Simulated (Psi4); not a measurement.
# H3NZn (SMILES [NH2][ZnH]): a chain of runs

We compute a geometry optimisation (HF/6-31G), then the harmonic vibrations of H3NZn. 

Program for the calculation: Psi4 1.11.

### Step 1. The structure to begin with

H3NZn: 5 atoms, total charge 0, spin state singlet. SMILES: `[NH2][ZnH]`. The start is not the relaxed shape. The run starts from this shape.

Bond lengths: N1–Zn2 1.807 Å, N1–H3 1.033 Å, N1–H4 1.091 Å, Zn2–H5 1.646 Å. Angles: N1–Zn2–H5 173.0°, Zn2–N1–H3 117.4°, Zn2–N1–H4 118.0°, H3–N1–H4 108.4°.

### Step 2. A geometry optimisation at HF/6-31G (density fitting) (run 1)

File h3nzn.xyz:

```xyz
5
H3NZn
N     -0.158788    -0.879771    -0.034731
Zn     0.239463     0.879270    -0.138904
H     -1.106865    -1.169827    -0.324995
H      0.097529    -1.409307     0.883675
H      0.784744     2.431560    -0.168435
```

File run.py:

```python
import numpy as np
from ase.calculators.psi4 import Psi4
from ase.io import read
from ase.optimize import LBFGS

a = read('h3nzn.xyz')
calc = Psi4(atoms=a, method='hf', basis='6-31G', memory='1600MB', num_threads=1, charge=0, multiplicity=1, label='calc')
a.calc = calc

opt = LBFGS(a)
done = opt.run(fmax=0.01, steps=40)
print('converged:', done)
for s, p in zip(a.symbols, a.positions):
    print(f'{s:2s} {p[0]:12.6f} {p[1]:12.6f} {p[2]:12.6f}')
```

Command:

```bash
$ python run.py
```

calc.dat:

```text
gradient() will perform analytic gradient computation.

   => Loading Basis Set <=

    Name: 6-31G
    Role: ORBITAL
    Keyword: BASIS

         ---------------------------------------------------------
                                   SCF
                              RHF Reference
                        1 Threads,   1525 MiB Core
         ---------------------------------------------------------

  ==> Geometry <==

    Molecular point group: c1
    Full point group: C1

    Geometry (in Angstrom), charge = 0, multiplicity = 1:

       Center              X                  Y                   Z               Mass
    ------------   -----------------  -----------------  -----------------  -----------------
         N           -0.455960554474    -1.380751200516     0.160624780302    14.003074004430
         ZN           0.110424447748     0.334395111932    -0.038918911775    63.929142010000
         H           -1.205645413809    -1.795166545222    -0.350501102075     1.007825032230
         H           -0.061321385376    -2.039171488613     0.797594436510     1.007825032230
         H            0.597712918317     1.807367785720    -0.210135584264     1.007825032230

  Running in c1 symmetry.

  Rotational constants: A =     12.44947  B =      0.33709  C =      0.32821 [cm^-1]
  Rotational constants: A = 373225.66675  B =  10105.79309  C =   9839.37366 [MHz]
  Nuclear repulsion =   93.017826730649389

  Charge       = 0
  Multiplicity = 1
  Electrons    = 40
  Nalpha       = 20
  Nbeta        = 20

  ==> Algorithm <==

  SCF Algorithm Type is DF.
  DIIS enabled.
  MOM disabled.
  Fractional occupation disabled.
  Guess Type is SAD.
  Energy threshold   = 1.00e-08
  Density threshold  = 1.00e-08
  Integral threshold = 1.00e-12

  ==> Primary Basis <==

[... 61 lines left out ...]
   @DF-RHF iter SAD: -1829.42692075360264   -1.82943e+03   0.00000e+00
[... 1 line left out ...]
   @DF-RHF iter   2: -1803.77028605027044    2.80912e+01   1.80063e-01 ADIIS
[... 1 line left out ...]
   @DF-RHF iter   4: -1833.63631938496292   -5.46767e-01   6.16259e-03 ADIIS/DIIS
[... 1 line left out ...]
   @DF-RHF iter   6: -1833.65213381643912   -5.89688e-04   1.53472e-04 ADIIS/DIIS
[... 1 line left out ...]
   @DF-RHF iter   8: -1833.65218762527934   -6.81543e-06   1.05765e-05 DIIS
[... 1 line left out ...]
   @DF-RHF iter  10: -1833.65218778258031   -4.85079e-09   3.25211e-07 DIIS
[... 1 line left out ...]
   @DF-RHF iter  12: -1833.65218778270378   -6.36646e-12   7.71092e-09 DIIS
[... 25 lines left out ...]
    Final Occupation by Irrep:
[... 9 lines left out ...]
    Nuclear Repulsion Energy =             93.0178267306493893
[... 1 line left out ...]
    Two-Electron Energy =                 818.7612392463967126
[... 15 lines left out ...]
 Dipole X            :          0.9378784           -1.0360316           -0.0981533
[... 1 line left out ...]
 Dipole Z            :         -0.3314584            0.3661606            0.0347023
[... 2 lines left out ...]
 ------------------------------------------------------------------------------------

	total time  =          1 seconds =       0.02 minutes

         ------------------------------------------------------------
                                   SCF GRAD
         ------------------------------------------------------------

  ==> Geometry <==

    Molecular point group: c1
    Full point group: C1

    Geometry (in Angstrom), charge = 0, multiplicity = 1:

       Center              X                  Y                   Z               Mass
    ------------   -----------------  -----------------  -----------------  -----------------
         N           -0.455960554474    -1.380751200516     0.160624780302    14.003074004430
         ZN           0.110424447748     0.334395111932    -0.038918911775    63.929142010000
         H           -1.205645413809    -1.795166545222    -0.350501102075     1.007825032230
         H           -0.061321385376    -2.039171488613     0.797594436510     1.007825032230
         H            0.597712918317     1.807367785720    -0.210135584264     1.007825032230

  Nuclear repulsion =   93.017826730649389

  ==> Basis Set <==

  Basis Set: 6-31G
    Blend: 6-31G
    Number of shells: 22
    Number of basis functions: 44
    Number of Cartesian functions: 44
    Spherical Harmonics?: false
    Max angular momentum: 2

  ==> DFJKGrad: Density-Fitted SCF Gradients <==

    Gradient:                    1
    J tasked:                  Yes
    K tasked:                  Yes
    wK tasked:                  No
    Integrals threads:           1
    Memory [MiB]:             1144
    Schwarz Cutoff:          1E-12
    Fitting Condition:       1E-10

   => Auxiliary Basis Set <=

  Basis Set: (6-31G AUX)
    Blend: CC-PVDZ-JKFIT + DEF2-UNIVERSAL-JKFIT
    Number of shells: 109
    Number of basis functions: 533
    Number of Cartesian functions: 533
    Spherical Harmonics?: false
    Max angular momentum: 6

  -Total Gradient:
     Atom            X                  Y                   Z
    ------   -----------------  -----------------  -----------------
       1        0.000081575025     0.000129884533    -0.000030982791
       2       -0.000038497247    -0.000062062727     0.000011258117
       3       -0.000083660944    -0.000035303773    -0.000043813514
       4        0.000029439848    -0.000042066999     0.000062380033
       5        0.000011143332     0.000009548952     0.000001158157

	total time  =          1 seconds =       0.02 minutes
```

Standard output:

```text
Step     Time          Energy          fmax
LBFGS:    0 18:31:36   -49895.814893        3.611054
LBFGS:    1 18:31:37   -49896.040970        1.473936
LBFGS:    2 18:31:39   -49896.081688        1.227290
LBFGS:    3 18:31:40   -49896.165222        1.146967
LBFGS:    4 18:31:41   -49896.177908        0.454487
LBFGS:    5 18:31:42   -49896.191208        0.414373
LBFGS:    6 18:31:43   -49896.207549        0.239519
LBFGS:    7 18:31:44   -49896.208657        0.139072
LBFGS:    8 18:31:46   -49896.209622        0.141409
LBFGS:    9 18:31:47   -49896.213247        0.235999
LBFGS:   10 18:31:48   -49896.214625        0.188824
LBFGS:   11 18:31:49   -49896.215817        0.095974
LBFGS:   12 18:31:50   -49896.216241        0.081439
LBFGS:   13 18:31:52   -49896.216673        0.112484
LBFGS:   14 18:31:54   -49896.217073        0.098025
LBFGS:   15 18:31:55   -49896.217294        0.040985
LBFGS:   16 18:31:57   -49896.217346        0.014402
LBFGS:   17 18:31:59   -49896.217359        0.015650
LBFGS:   18 18:32:00   -49896.217374        0.015965
LBFGS:   19 18:32:01   -49896.217399        0.020459
LBFGS:   20 18:32:03   -49896.217434        0.026647
LBFGS:   21 18:32:05   -49896.217468        0.023728
LBFGS:   22 18:32:06   -49896.217488        0.012451
LBFGS:   23 18:32:08   -49896.217497        0.012498
LBFGS:   24 18:32:10   -49896.217504        0.013806
LBFGS:   25 18:32:11   -49896.217512        0.013178
LBFGS:   26 18:32:13   -49896.217516        0.008046
converged: True
N     -0.281786    -0.795701     0.132214
Zn     0.284599     0.919445    -0.067330
H     -1.031471    -1.210116    -0.378912
H      0.112853    -1.454121     0.769184
H      0.771888     2.392418    -0.238546
```

Run time: 40 s. Hardware: 1 thread of AMD EPYC 7R43 (Zen 3), shared host; peak memory 0.28 GiB.

Steps, from the record of the run:

```csv
step,energy from the first frame kept (eV),largest force (eV/Å)
0,0.0000,3.6111
2,-0.2668,1.2273
4,-0.3630,0.4545
6,-0.3927,0.2395
8,-0.3947,0.1414
10,-0.3997,0.1888
12,-0.4013,0.0814
14,-0.4022,0.0980
16,-0.4025,0.0144
18,-0.4025,0.0160
20,-0.4025,0.0266
22,-0.4026,0.0124
24,-0.4026,0.0138
26,-0.4026,0.0080
```

After the run. Bond lengths: N1–Zn2 1.817 Å, N1–H3 0.998 Å, N1–H4 0.997 Å, Zn2–H5 1.561 Å. Angles: N1–Zn2–H5 180.0°, Zn2–N1–H3 124.8°, Zn2–N1–H4 124.7°, H3–N1–H4 110.5°.

### Step 3. The harmonic vibrations at HF/6-31G (density fitting) (run 2)

File h3nzn_ase.py:

```python
import numpy as np
from ase.calculators.psi4 import Psi4
from ase import Atoms
from ase.vibrations import Vibrations

a = Atoms(['N', 'Zn', 'H', 'H', 'H'], positions=[
    [-0.297123, -0.840422, 0.049786],
    [0.269262, 0.874725, -0.149758],
    [-1.046808, -1.254837, -0.461340],
    [0.097516, -1.498842, 0.686755],
    [0.756550, 2.347697, -0.320975],
])
calc = Psi4(atoms=a, method='hf', basis='6-31G', memory='1600MB', num_threads=1, charge=0, multiplicity=1, label='psi4-calc')
a.calc = calc

vib = Vibrations(a, delta=0.005)
vib.run()
vib.summary()
```

Command:

```bash
$ python h3nzn_ase.py
```

psi4-calc.dat:

```text
gradient() will perform analytic gradient computation.

   => Loading Basis Set <=

    Name: 6-31G
    Role: ORBITAL
    Keyword: BASIS

         ---------------------------------------------------------
                                   SCF
                              RHF Reference
                        1 Threads,   1525 MiB Core
         ---------------------------------------------------------

  ==> Geometry <==

    Molecular point group: c1
    Full point group: C1

    Geometry (in Angstrom), charge = 0, multiplicity = 1:

       Center              X                  Y                   Z               Mass
    ------------   -----------------  -----------------  -----------------  -----------------
         N           -0.455960542977    -1.380751751511     0.160562795536    14.003074004430
         ZN           0.110424457023     0.334395248489    -0.038981204464    63.929142010000
         H           -1.205645542977    -1.795166751511    -0.350563204464     1.007825032230
         H           -0.061321542977    -2.039171751511     0.797531795536     1.007825032230
         H            0.597712457023     1.807367248489    -0.205198204464     1.007825032230

  Running in c1 symmetry.

  Rotational constants: A =     12.44924  B =      0.33711  C =      0.32822 [cm^-1]
  Rotational constants: A = 373218.96508  B =  10106.21355  C =   9839.77105 [MHz]
  Nuclear repulsion =   93.021544827059984

  Charge       = 0
  Multiplicity = 1
  Electrons    = 40
  Nalpha       = 20
  Nbeta        = 20

  ==> Algorithm <==

  SCF Algorithm Type is DF.
  DIIS enabled.
  MOM disabled.
  Fractional occupation disabled.
  Guess Type is SAD.
  Energy threshold   = 1.00e-08
  Density threshold  = 1.00e-08
  Integral threshold = 1.00e-12

  ==> Primary Basis <==

[... 61 lines left out ...]
   @DF-RHF iter SAD: -1829.42722294695864   -1.82943e+03   0.00000e+00
[... 1 line left out ...]
   @DF-RHF iter   2: -1803.77627552814420    2.80854e+01   1.80056e-01 ADIIS
[... 1 line left out ...]
   @DF-RHF iter   4: -1833.63632372705842   -5.46723e-01   6.16204e-03 ADIIS/DIIS
[... 1 line left out ...]
   @DF-RHF iter   6: -1833.65213350297381   -5.89184e-04   1.53432e-04 ADIIS/DIIS
[... 1 line left out ...]
   @DF-RHF iter   8: -1833.65218727849970   -6.81189e-06   1.05727e-05 DIIS
[... 1 line left out ...]
   @DF-RHF iter  10: -1833.65218743563628   -4.84556e-09   3.25040e-07 DIIS
[... 1 line left out ...]
   @DF-RHF iter  12: -1833.65218743575497   -2.04636e-12   7.69708e-09 DIIS
[... 25 lines left out ...]
    Final Occupation by Irrep:
[... 9 lines left out ...]
    Nuclear Repulsion Energy =             93.0215448270599836
[... 1 line left out ...]
    Two-Electron Energy =                 818.7650684940371093
[... 15 lines left out ...]
 Dipole X            :          0.9376578           -1.0360324           -0.0983746
[... 1 line left out ...]
 Dipole Z            :         -0.3400772            0.3709038            0.0308265
[... 2 lines left out ...]
 ------------------------------------------------------------------------------------

	total time  =          1 seconds =       0.02 minutes

         ------------------------------------------------------------
                                   SCF GRAD
         ------------------------------------------------------------

  ==> Geometry <==

    Molecular point group: c1
    Full point group: C1

    Geometry (in Angstrom), charge = 0, multiplicity = 1:

       Center              X                  Y                   Z               Mass
    ------------   -----------------  -----------------  -----------------  -----------------
         N           -0.455960542977    -1.380751751511     0.160562795536    14.003074004430
         ZN           0.110424457023     0.334395248489    -0.038981204464    63.929142010000
         H           -1.205645542977    -1.795166751511    -0.350563204464     1.007825032230
         H           -0.061321542977    -2.039171751511     0.797531795536     1.007825032230
         H            0.597712457023     1.807367248489    -0.205198204464     1.007825032230

  Nuclear repulsion =   93.021544827059984

  ==> Basis Set <==

  Basis Set: 6-31G
    Blend: 6-31G
    Number of shells: 22
    Number of basis functions: 44
    Number of Cartesian functions: 44
    Spherical Harmonics?: false
    Max angular momentum: 2

  ==> DFJKGrad: Density-Fitted SCF Gradients <==

    Gradient:                    1
    J tasked:                  Yes
    K tasked:                  Yes
    wK tasked:                  No
    Integrals threads:           1
    Memory [MiB]:             1144
    Schwarz Cutoff:          1E-12
    Fitting Condition:       1E-10

   => Auxiliary Basis Set <=

  Basis Set: (6-31G AUX)
    Blend: CC-PVDZ-JKFIT + DEF2-UNIVERSAL-JKFIT
    Number of shells: 109
    Number of basis functions: 533
    Number of Cartesian functions: 533
    Spherical Harmonics?: false
    Max angular momentum: 6

  -Total Gradient:
     Atom            X                  Y                   Z
    ------   -----------------  -----------------  -----------------
       1        0.000110523663     0.000126159224     0.000028288177
       2       -0.000015119051     0.000055975954    -0.000115580793
       3       -0.000087301131    -0.000021733067    -0.000046575061
       4        0.000018956309    -0.000049317791     0.000062055653
       5       -0.000027059789    -0.000111084340     0.000071812027

	total time  =          0 seconds =       0.00 minutes
```

Standard output:

```text
---------------------
  #    meV     cm^-1
---------------------
  0    0.5i      3.9i
  1    0.0i      0.1i
  2    0.0i      0.1i
  3    0.0       0.0
  4    0.5       3.9
  5    3.7      30.0
  6   48.6     392.0
  7   50.8     409.5
  8   75.5     609.0
  9   86.9     700.8
 10   94.5     762.5
 11  218.5    1762.7
 12  230.9    1862.6
 13  468.8    3781.5
 14  481.6    3884.0
---------------------
Zero-point energy: 0.880 eV
```

Run time: 46 s. Hardware: 1 thread of AMD EPYC 7R43 (Zen 3), shared host; peak memory 0.31 GiB.

### Step 4. Outcome

| quantity | value |
| --- | --- |
| run 1, HF/6-31G: total energy at the end | -1833.65219 Eh |
| run 1, HF/6-31G: dipole moment | 0.79 D |
| run 1, HF/6-31G: HOMO energy | -9.73 eV |
| run 1, HF/6-31G: LUMO energy | 2.04 eV |
| run 1, HF/6-31G: HOMO–LUMO gap | 11.77 eV |

**Reading.** The optimisation (run 1, HF/6-31G) took 26 steps and changed the energy by -0.403 eV.
